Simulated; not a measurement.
# GaSb: band gap under strain

Aim: follow the gap of GaSb in the zincblende structure through these states: +5.8 % biaxial strain in the (111) plane, free along [111]; -2.7 % equal strain in all directions; -2.6 % shear in the xy plane. The table at the end shows which levels were run.

Code: an electronic-structure code. PAW datasets, plane waves. The values are computed, spin-unpolarised, and not measurements.

### Step 1. The structure to begin with

The unstrained cell was relaxed with r2SCAN; in each strained cell the atoms were relaxed again with r2SCAN. Names of k-points are those of the unstrained zone, where strain can split equivalent points. First state: +5.8 % biaxial strain in the (111) plane, free along [111].

The symmetry is R3m (No. 160, trigonal); a = 4.589 Å, c = 10.351 Å in the conventional setting, 31.46 Å³ an atom. Near Ga stand 4 Sb at 2.67–2.76 Å; near Sb stand 4 Ga at 2.67–2.76 Å.

The structure in full:

```cif
data_structure
_symmetry_space_group_name_H-M 'R3m:H'
_symmetry_Int_Tables_number 160
_cell_length_a 4.5886
_cell_length_b 4.5886
_cell_length_c 10.3513
_cell_angle_alpha 90.000
_cell_angle_beta 90.000
_cell_angle_gamma 120.000
_cell_volume 188.75
loop_
_atom_site_label
_atom_site_type_symbol
_atom_site_symmetry_multiplicity
_atom_site_Wyckoff_symbol
_atom_site_fract_x
_atom_site_fract_y
_atom_site_fract_z
_atom_site_occupancy
Ga1 Ga 3 a 0.33333 0.66667 0.66288 1
Sb1 Sb 3 a 0.33333 0.66667 0.92045 1
```

### Step 2. +5.8 % biaxial strain in the (111) plane, free along [111]: PBE

input.yaml reads:

```yaml
crystal:
  lattice:
    - [-0.1709741842, 3.0736453501, 3.0736453501]
    - [3.0736453501, -0.1709741842, 3.0736453501]
    - [3.0736453501, 3.0736453501, -0.1709741842]
  atoms:
    - { symbol: Ga, position: [-0.0037819222, -0.0037819222, -0.0037819222] }
    - { symbol: Sb, position: [0.2537819222, 0.2537819222, 0.2537819222] }
kpoints:
  mp_grid: { grid: [8, 8, 8] }
  band_path:
    path:
      - [0.0, 0.0, 0.0]
      - [-0.5, -0.5, 0.0]
      - [-0.375, -0.375, 0.25]
      - [-0.375, 0.0, 0.375]
      - [0.0, 0.0, 0.5]
      - [-0.5, -0.25, 0.25]
    npoints: 1
hamiltonian:
  xc: pbe
scf:
  occupations: { method: fermi_dirac, width: 0.02 }
  n_extra_bands: 4
output:
  forces: true
  stress: true
  eigenvalues: true
```

The runs that follow: +5.8 % biaxial strain in the (111) plane, free along [111]: r2SCAN; +5.8 % biaxial strain in the (111) plane, free along [111]: HSE06; -2.7 % equal strain in all directions: PBE; -2.7 % equal strain in all directions: r2SCAN; -2.7 % equal strain in all directions: HSE06; -2.6 % shear in the xy plane: PBE; -2.6 % shear in the xy plane: r2SCAN; -2.6 % shear in the xy plane: HSE06.

What does the calculation give?

As calculated:

Least gap in eV (negative: overlap):

```
                                                     state    PBE  r2SCAN  HSE06
+5.8 % biaxial strain in the (111) plane, free along [111]  -0.37   -0.18   0.23
                     -2.7 % equal strain in all directions   0.57    0.88   1.23
                              -2.6 % shear in the xy plane   0.05    0.30   0.66
```

What this shows: In PBE the gap is least under +5.8 % biaxial strain in the (111) plane, free along [111] (-0.37 eV) and largest under -2.7 % equal strain in all directions (0.57 eV). Under +5.8 % biaxial strain in the (111) plane, free along [111] PBE gives no gap, or under 0.02 eV, while HSE06 has one. Spin-orbit coupling is left out of the table, though the cell holds Sb (Z = 51); in an element this heavy it can shift bands and gaps by tenths of an eV.

Wall-clock times with 2 atoms in the input: PBE single point (3 runs), 1.2 to 3.5 s each; r2SCAN single point (3 runs), 2.9 to 8.6 s each; HSE06 single point (3 runs), 49 to 74 s each. They ran on 4 threads (processor not recorded). This isn't a like-for-like benchmark. The program was a development build.
